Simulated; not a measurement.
# TlO3: one candidate of a structure search, part 4 of 4

Where does this trial cell of TlO3 go when cell and atoms are let free?

DFT PBE, scalar-relativistic, plane waves, PAW. The steps go on from the part before.

## (6) Outcome

The summary covers parts 1 to 4. Changes of volume or cell count from the first structure of part 1.

| quantity | value |
| --- | --- |
| symmetry at the end (tolerance 0.05 Å) | layer group p4mm (No. 55) |
| relaxed cell | a = 3.440 Å, b = 3.440 Å, γ = 90.0° |
| area | 2.96 Å²/atom |
| thickness between outermost nuclei | 3.47 Å |
| energy over the elements (uncorrected; H, N, O, F and Cl as molecules) | +1.06 eV/atom |
| gap on the mesh | none (metal) |

**Reading.** The layer group p4mm (No. 55) is kept, and the area per atom shrinks by 34.6 % from the first guess. With a positive formation energy it can't be a ground state. No finished test with a distortion of lower symmetry is shown, so the end may be a saddle point. The runs treat Tl without spin-orbit coupling. Spin polarisation is off in the runs that give these values; a magnetic solution could lie lower. 

Wall times with 4 atoms in the input, where recorded: PBE single point, 7.1 s; PBE cell relaxation (3 runs), 24 s to 2.9 min each. They ran on one thread of Arm Neoverse V1. Each time covers all that its run computed. The hosts were shared with other jobs. The program was a development build.
